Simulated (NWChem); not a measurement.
# One shape, several levels: C3H8SSi (SMILES CC(C)[Si]S)

Wanted: a comparison of 4 runs (HF/STO-3G, HF/3-21G, B3LYP/6-31G*) of C3H8SSi. 

The calculation is run with NWChem 7.3.0.

### Step 1. The molecule

The species is C3H8SSi (13 atoms), meant as a singlet with charge 0. As SMILES, `CC(C)[Si]S`. The shape is that of a PBE0-D4/def2-TZVP optimisation. This is a higher conformer, about 8 kJ/mol above the lowest found by a separate search.

Bond lengths: C1–C2 1.531 Å, C2–C3 1.525 Å, C2–Si4 1.919 Å, Si4–S5 2.135 Å, C1–H6 1.092 Å, C1–H7 1.096 Å, C1–H8 1.095 Å, C2–H9 1.096 Å, C3–H10 1.093 Å, C3–H11 1.095 Å, C3–H12 1.095 Å, S5–H13 1.348 Å. Some angles: C1–C2–C3 111.0°, C1–C2–Si4 106.5°, C3–C2–Si4 110.5°, C2–Si4–S5 100.8°, C1–C2–H9 109.0°, C3–C2–H9 109.4°, Si4–C2–H9 110.4°, C2–C1–H6 112.3°, C2–C1–H7 111.6°, C2–C1–H8 110.5°.

### Step 2. Energy and forces at HF/STO-3G (run 1)

run.py

```python
from ase import Atoms
from ase.calculators.nwchem import NWChem

system = Atoms(['C', 'C', 'C', 'Si', 'S', 'H', 'H', 'H', 'H', 'H', 'H', 'H', 'H'], positions=[
    [-1.235200, -0.321400, 0.190800],
    [0.249700, 0.035400, 0.077200],
    [1.117300, -1.218600, 0.098500],
    [0.459100, 0.967600, -1.586500],
    [-0.030100, 2.959200, -0.991600],
    [-1.867800, 0.564300, 0.285000],
    [-1.582700, -0.884200, -0.683400],
    [-1.411700, -0.956400, 1.065500],
    [0.526600, 0.684300, 0.915700],
    [2.183500, -0.982200, 0.049100],
    [0.888800, -1.873000, -0.749100],
    [0.948300, -1.797600, 1.012500],
    [-0.225500, 2.787900, 0.331200],
])

calc = NWChem(
    label='mymol',
    theory='scf',
    memory='2200 mb',
    basis='STO-3G',
    basispar='spherical bse',
    scf={'nopen': '0', 'rhf': None, 'thresh': '1e-08', 'maxiter': '80'},
)
system.calc = calc

forces = system.get_forces()
print(f"energy = {system.get_potential_energy():.6f} eV")
print("forces (eV/A):")
for s, f in zip(system.symbols, forces):
    print(f"{s:2s} {f[0]:10.5f} {f[1]:10.5f} {f[2]:10.5f}")
print("dipole (e A):", system.get_dipole_moment().round(4))
```

The run is started by

```console
export ASE_NWCHEM_COMMAND="nwchem PREFIX.nwi > PREFIX.nwo"
python run.py
```

The log of the run:

```text
energy = -21650.509134 eV
forces (eV/A):
C    -0.91125   -0.65033    0.38705
C     0.30066    1.61260   -0.51890
C     0.44979   -1.04896    0.20754
Si   -0.03790    0.74495    0.02792
S     0.09220   -0.97872    0.58765
H     0.20178   -0.18219    0.00257
H     0.16285    0.21176    0.28822
H    -0.06618    0.26508   -0.25804
H    -0.14943   -0.46213   -0.08377
H    -0.29804    0.00982    0.03157
H     0.05754    0.22780    0.28256
H     0.11570    0.14321   -0.27768
H     0.08228    0.10716   -0.67671
dipole (e A): [ 0.0328 -0.2092  0.095 ]
```

The calculator wrote mymol.nwi:

```
title "mymol"

permanent_dir mymol

scratch_dir mymol

start mymol

geometry units angstrom nocenter noautosym noautoz
  C  -1.2352000000000001e+00 -3.2140000000000002e-01 1.9080000000000000e-01
  C  2.4970000000000001e-01 3.5400000000000001e-02 7.7200000000000005e-02
  C  1.1173000000000000e+00 -1.2185999999999999e+00 9.8500000000000004e-02
  Si 4.5910000000000001e-01 9.6760000000000002e-01 -1.5865000000000000e+00
  S  -3.0099999999999998e-02 2.9592000000000001e+00 -9.9160000000000004e-01
  H  -1.8677999999999999e+00 5.6430000000000002e-01 2.8499999999999998e-01
  H  -1.5827000000000000e+00 -8.8419999999999999e-01 -6.8340000000000001e-01
  H  -1.4117000000000000e+00 -9.5640000000000003e-01 1.0654999999999999e+00
  H  5.2659999999999996e-01 6.8430000000000002e-01 9.1569999999999996e-01
  H  2.1835000000000000e+00 -9.8219999999999996e-01 4.9099999999999998e-02
  H  8.8880000000000003e-01 -1.8730000000000000e+00 -7.4909999999999999e-01
  H  9.4830000000000003e-01 -1.7976000000000001e+00 1.0125000000000000e+00
  H  -2.2550000000000001e-01 2.7879000000000000e+00 3.3119999999999999e-01
end

memory 2200 mb

basis spherical bse noprint
   * library STO-3G
end

scf
  nopen 0
  rhf
  thresh 1e-08
  maxiter 80
end

task scf gradient
```

mymol.nwo:

```text
Northwest Computational Chemistry Package (NWChem) 7.3.0
             --------------------------------------------------------

           Job information
           ---------------

    nwchem branch   = 7.3.0
    use scalapack   = T
    input           = mymol.nwi
    prefix          = mymol.
    data base       = mymol/mymol.db
    status          = startup
    nproc           =        1

           Memory information
           ------------------

[... 5 lines left out ...]
    hardfail = no
[... 134 lines left out ...]
 Total energy =    -794.372996
[... 8 lines left out ...]
         Quadratically convergent ROHF
[... 14 lines left out ...]
       Final RHF  results
[... 4 lines left out ...]
      Two-electron energy =    576.894184590643
[... 47 lines left out ...]
                       ROHF Final Molecular Orbital Analysis
[... 249 lines left out ...]
                 ----------------------------------------
                 |  Time  |  1-e(secs)   |  2-e(secs)   |
                 ----------------------------------------
                 |  CPU   |       0.00   |       0.78   |
                 ----------------------------------------
                 |  WALL  |       0.00   |       0.78   |
                 ----------------------------------------

 Task  times  cpu:        5.5s     wall:        5.5s
 Total times  cpu:        5.5s     wall:        5.5s
```

Run time: 6.6 s. Hardware: 1 thread of Intel Xeon Platinum 8375C at 2.90GHz (Ice Lake), shared host; peak memory 0.1 GiB.

### Step 3. Energy and gradient at HF/3-21G (run 2)

nw.nw

```
start nw
memory total 2200 mb

geometry units angstroms noautosym nocenter noautoz
C       -1.235200      -0.321400       0.190800
C        0.249700       0.035400       0.077200
C        1.117300      -1.218600       0.098500
Si       0.459100       0.967600      -1.586500
S       -0.030100       2.959200      -0.991600
H       -1.867800       0.564300       0.285000
H       -1.582700      -0.884200      -0.683400
H       -1.411700      -0.956400       1.065500
H        0.526600       0.684300       0.915700
H        2.183500      -0.982200       0.049100
H        0.888800      -1.873000      -0.749100
H        0.948300      -1.797600       1.012500
H       -0.225500       2.787900       0.331200
end

basis "ao basis" spherical bse
C library 3-21G
Si library 3-21G
S library 3-21G
H library 3-21G
end

scf
thresh 1e-08
maxiter 80
end

task scf gradient
```

The run is started by

```console
nwchem nw.nw > nw.out
```

The log of the run:

```text
[...]
  functions       =    69
[...]
  wavefunction    = RHF
[...]
         Total SCF energy =   -800.567294023016
      One-electron energy =  -1643.000784579008
      Two-electron energy =    571.360776467446
 Nuclear repulsion energy =    271.072714088546
        Time for solution =      5.0s
[...]
                         RHF ENERGY GRADIENTS
    atom               coordinates                        gradient
                 x          y          z           x          y          z
   1 C      -2.334190  -0.607358   0.360560    0.018354   0.007612  -0.003546
   2 C       0.471865   0.066896   0.145887   -0.006144  -0.011417  -0.009662
   3 C       2.111391  -2.302820   0.186138   -0.008375   0.015834  -0.001086
   4 Si      0.867573   1.828499  -2.998050   -0.012280   0.028439   0.026501
   5 S      -0.056881   5.592077  -1.873852    0.007725  -0.029829  -0.011061
   6 H      -3.529630   1.066372   0.538572   -0.003074   0.004377  -0.000351
   7 H      -2.990869  -1.670896  -1.291439   -0.002491  -0.002563  -0.004394
   8 H      -2.667726  -1.807334   2.013503   -0.001058  -0.004407   0.004554
   9 H       0.995130   1.293139   1.730422    0.001744   0.005815   0.002879
  10 H       4.126217  -1.856089   0.092786    0.005310   0.000622  -0.000635
  11 H       1.679588  -3.539457  -1.415594   -0.000719  -0.003834  -0.004402
[...]
```

It took 6.9 s on 1 thread of Intel Xeon Platinum 8375C at 2.90GHz (Ice Lake), shared host; peak memory 0.099 GiB.

Run 3 isn't shown in full; the table further down has it.

### Step 4. Energy and gradient at B3LYP/6-31G(d) (Cartesian functions) (run 4)

test.nw

```
start test
title "C3H8SSi"
memory stack 880 mb heap 220 mb global 1100 mb
charge 0

geometry noautosym nocenter noautoz
 C     -1.235200    -0.321400     0.190800
 C      0.249700     0.035400     0.077200
 C      1.117300    -1.218600     0.098500
 Si     0.459100     0.967600    -1.586500
 S     -0.030100     2.959200    -0.991600
 H     -1.867800     0.564300     0.285000
 H     -1.582700    -0.884200    -0.683400
 H     -1.411700    -0.956400     1.065500
 H      0.526600     0.684300     0.915700
 H      2.183500    -0.982200     0.049100
 H      0.888800    -1.873000    -0.749100
 H      0.948300    -1.797600     1.012500
 H     -0.225500     2.787900     0.331200
end

basis
 * library 6-31G*
end

dft
 xc b3lyp
 mult 1
 grid fine
 convergence energy 1e-08
 iterations 100
 mulliken
 noprint "final vectors analysis"
end

task dft gradient
```

The run is started by

```console
nwchem test.nw > test.out
```

The log of the run:

```text
[...]
          Wavefunction type:  closed shell.
          No. of atoms     :    13
          No. of electrons :    56
[...]
          Charge           :     0
          Spin multiplicity:     1
[...]
          AO basis - number of functions:    99
[...]
              XC Information
              --------------
                         B3LYP Method XC Potential
                     Hartree-Fock (Exact) Exchange  0.200
                        Slater Exchange Functional  0.800 local
                    Becke 1988 Exchange Functional  0.720 non-local
              Lee-Yang-Parr Correlation Functional  0.810
                  VWN I RPA Correlation Functional  0.190 local
[...]
 d= 0,ls=0.0,diis     1   -806.7534834101 -1.08D+03  9.53D-03  5.93D-01     4.3
[...]
 d= 0,ls=0.0,diis     8   -806.8095475448  6.97D-09  5.79D-06  2.86D-07    27.8
         Total DFT energy =     -806.809547544833
      One electron energy =    -1649.081254559777
           Coulomb energy =      637.094279682283
    Exchange-Corr. energy =      -65.895286755885
 Nuclear repulsion energy =      271.072714088546
[...]
  wavefunction    = closed shell
[...]
```

Run time: 38 s. Hardware: 1 thread of Intel Xeon Platinum 8375C at 2.90GHz (Ice Lake), shared host; peak memory 0.13 GiB.

### Step 5. All runs side by side

```
run                               level  iteration cap  module  energy (Eh)  dipole moment (D)  HOMO energy (eV)  LUMO energy (eV)  wall time
  1                           HF/STO-3G             80     scf  -795.641542               1.11             -6.03              6.06      6.6 s
  2                            HF/3-21G             80     scf  -800.567294               3.45             -8.93              0.89      6.9 s
  3  B3LYP/6-31G* (spherical functions)            100     dft  -806.802805               2.51             -6.14             -2.18       37 s
  4  B3LYP/6-31G* (Cartesian functions)            100     dft  -806.809548               2.51                 –                 –       38 s
```

### Step 6. What came out

| quantity | value |
| --- | --- |
| run 4: total energy | -806.80955 Eh |
| run 4: dipole moment | 2.51 D |
| run 4: largest force on an atom | 0.646 eV/Å |

In words: The dipole moment (its size) runs from 1.11 D (HF/STO-3G) to 3.45 D (HF/3-21G). Over runs 1, 2, 3 the HOMO–LUMO gap runs from 3.96 eV (B3LYP/6-31G*) to 12.10 eV (HF/STO-3G). The two ends differ in method and basis. In run 1 the basis is minimal, so the values are rough. All runs together took 88 s, the longest 38 s.
